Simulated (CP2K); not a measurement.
# AlGeNH4O (SMILES [NH2][GeH]1[O][AlH]1): GFN1-xTB

What is the vertical ionisation energy of AlGeNH4O at GFN1-xTB? 

The results are computed with CP2K 2026.2.

2 further runs of the same task are left out: 1 that didn't finish, 1 set aside as unsound or not needed.

## (1) The structure to begin with

The species is AlGeNH4O (8 atoms), meant as a singlet with charge 0. As SMILES, `[NH2][GeH]1[O][AlH]1`. The shape is that of a PBE0-D4/def2-TZVP optimisation. This is one conformer, not always the lowest.

Bond lengths: N1–Ge2 1.822 Å, Ge2–O3 1.896 Å, Ge2–Al4 2.331 Å, O3–Al4 1.699 Å, N1–H5 1.009 Å, N1–H6 1.008 Å, Ge2–H7 1.543 Å, Al4–H8 1.577 Å. Some angles: N1–Ge2–O3 114.7°, N1–Ge2–Al4 126.9°, O3–Ge2–Al4 46.0°, Ge2–O3–Al4 80.7°, Ge2–Al4–O3 53.4°, N1–Ge2–H7 103.9°, O3–Ge2–H7 108.8°, Al4–Ge2–H7 128.4°, Ge2–N1–H5 116.8°, Ge2–N1–H6 117.5°.

## (2) The energy at GFN1-xTB

Input file mol.inp:

```
&GLOBAL
 PROJECT_NAME mol
 RUN_TYPE ENERGY
 PRINT_LEVEL MEDIUM
&END GLOBAL

&FORCE_EVAL
 METHOD QS
 &DFT
  CHARGE 0
  MULTIPLICITY 1
  ! Quickstep
  &QS
   METHOD XTB
   EPS_DEFAULT 1.0E-10
   &XTB
    GFN_TYPE 1
    CHECK_ATOMIC_CHARGES F
   &END XTB
  &END QS
  ! cluster boundary conditions
  &POISSON
   PERIODIC NONE
   POISSON_SOLVER ANALYTIC
  &END POISSON
  &SCF
   SCF_GUESS ATOMIC
   EPS_SCF 1.0E-07
   MAX_SCF 50
   &OT ON
    MINIMIZER DIIS
    PRECONDITIONER FULL_SINGLE_INVERSE
   &END OT
   &OUTER_SCF
    EPS_SCF 1.0E-07
    MAX_SCF 5
   &END OUTER_SCF
  &END SCF
  &PRINT
   &MOMENTS
    PERIODIC F
    REFERENCE COM
    MAX_MOMENT 1
   &END MOMENTS
   &MO_CUBES
    NLUMO 3
    NHOMO -1
    WRITE_CUBE F
   &END MO_CUBES
   &HIRSHFELD OFF
   &END HIRSHFELD
  &END PRINT
 &END DFT
 &SUBSYS
  ! vacuum box
  &CELL
   ABC [angstrom] 12.9 15.5 13.2
   PERIODIC NONE
  &END CELL
  &COORD
   UNIT bohr
   N     -1.8910489     2.5140916     0.9720751
   Ge     0.4518335     0.0001890     1.1846693
   O      2.2251525    -0.6538452    -1.8585456
   Al     0.8154168    -3.5090324    -1.4533884
   H     -1.2521325     4.3017726     1.1563234
   H     -3.1787083     2.4022198    -0.4272671
   H      2.3392920     0.9673508     3.1849444
   H      0.6646167    -6.1304605    -2.8640689
  &END COORD
  &TOPOLOGY
   &CENTER_COORDINATES
   &END CENTER_COORDINATES
  &END TOPOLOGY
 &END SUBSYS
&END FORCE_EVAL
```

Command:

```sh
OMP_NUM_THREADS=1 cp2k.psmp -i mol.inp -o mol.out
```

Log:

```text
CP2K| version string:                                       CP2K version 2026.2
[...]
 GLOBAL| Method name                                                        CP2K
[...]
 GLOBAL| Run type                                                         ENERGY
[...]
                             - Atoms:                                          8
[...]
                             - Spherical basis functions:                     34
[...]
 Number of electrons:                                                         22
[...]
     1 OT DIIS     0.80E-01    0.1     0.31580882       -12.3687817148 -1.24E+01
[...]
     4 OT DIIS     0.80E-01    0.0     0.00000004       -13.0042937739 -1.33E-12
  *** SCF run converged in     4 steps ***
[...]
 TB_DIPOLE| Moment [Debye]         -2.08416836      -1.82855150       1.44756928
 TB_DIPOLE| Derivative [a.u.]       0.00000000       0.00000000       0.00000000
[...]
 ENERGY| Total FORCE_EVAL ( QS ) energy [hartree]            -13.004293773891856
[...]
```

It took 3.3 s on 1 thread of Intel Xeon at 2.70GHz, shared host; peak memory 0.2 GiB.

## (3) The doublet cation, same level

Input file mol.inp:

```
&GLOBAL
    PROJECT_NAME mol
    RUN_TYPE ENERGY
    PRINT_LEVEL MEDIUM
&END GLOBAL

&FORCE_EVAL
    METHOD QUICKSTEP
    &DFT
        CHARGE 1
        MULTIPLICITY 2
        SPIN_POLARIZED T
        &QS
            METHOD XTB
            EPS_DEFAULT 1.0E-10
            &XTB
                GFN_TYPE 1
                CHECK_ATOMIC_CHARGES F
            &END XTB
        &END QS
        &POISSON
            PERIODIC NONE
            POISSON_SOLVER ANALYTIC
        &END POISSON
        &SCF
            SCF_GUESS ATOMIC
            EPS_SCF 1.0E-07
            MAX_SCF 50
            &OT ON
                MINIMIZER DIIS
                PRECONDITIONER FULL_SINGLE_INVERSE
            &END OT
            &OUTER_SCF
                EPS_SCF 1.0E-07
                MAX_SCF 5
            &END OUTER_SCF
        &END SCF
        &PRINT
            &MOMENTS
                PERIODIC F
                REFERENCE COM
                MAX_MOMENT 1
            &END MOMENTS
            &MO_CUBES
                NLUMO 3
                NHOMO -1
                WRITE_CUBE F
            &END MO_CUBES
            &HIRSHFELD OFF
            &END HIRSHFELD
        &END PRINT
    &END DFT
    &SUBSYS
        &CELL
            ABC [angstrom] 12.9 15.5 13.2
            PERIODIC NONE
        &END CELL
        &COORD
            UNIT bohr
            N     -1.8910489     2.5140916     0.9720751
            Ge     0.4518335     0.0001890     1.1846693
            O      2.2251525    -0.6538452    -1.8585456
            Al     0.8154168    -3.5090324    -1.4533884
            H     -1.2521325     4.3017726     1.1563234
            H     -3.1787083     2.4022198    -0.4272671
            H      2.3392920     0.9673508     3.1849444
            H      0.6646167    -6.1304605    -2.8640689
        &END COORD
        &TOPOLOGY
            &CENTER_COORDINATES
            &END CENTER_COORDINATES
        &END TOPOLOGY
    &END SUBSYS
&END FORCE_EVAL
```

Command:

```sh
OMP_NUM_THREADS=1 cp2k.psmp mol.inp > mol.out
```

Log:

```text
CP2K| version string:                                       CP2K version 2026.2
[...]
 GLOBAL| Method name                                                        CP2K
[...]
 GLOBAL| Run type                                                         ENERGY
[...]
                             - Atoms:                                          8
[...]
                             - Spherical basis functions:                     34
[...]
 Number of electrons:                                                         11
[...]
     1 OT DIIS     0.80E-01    0.1     0.20521943       -11.6105162885 -1.16E+01
[...]
    11 OT DIIS     0.80E-01    0.0     0.00000010       -12.5298482575 -6.44E-12
  *** SCF run converged in    11 steps ***
[...]
 TB_DIPOLE| Moment [Debye]         -1.96996143      -3.22662689       0.46847071
 TB_DIPOLE| Derivative [a.u.]       0.00000000       0.00000000       0.00000000
[...]
 ENERGY| Total FORCE_EVAL ( QS ) energy [hartree]            -12.529848257548139
[...]
```

Wall time 4.2 s (1 thread of Intel Xeon at 2.70GHz, shared host); peak memory 0.2 GiB.

## (4) Results

Level: GFN1-xTB.

```
                                                   quantity         value
                             singlet AlGeNH4O: total energy  -13.00429 Eh
singlet AlGeNH4O: dipole moment (from atomic charges alone)        3.13 D
                              singlet AlGeNH4O: HOMO energy     -10.08 eV
                        singlet AlGeNH4O: dispersion energy  -5.72 kJ/mol
                               doublet cation: total energy  -12.52985 Eh
         doublet cation: HOMO energy (highest over α and β)     -15.75 eV
                          doublet cation: dispersion energy  -5.72 kJ/mol
         vertical ionisation energy (to the doublet cation)     12.910 eV
```

In words: Removing an electron at fixed nuclei costs 12.91 eV (298 kcal/mol). No empirical shift is applied, and without it xTB methods put this difference several eV too high. The dipole (singlet AlGeNH4O) comes from point charges on the atoms alone, without atomic dipoles, so it is partial.
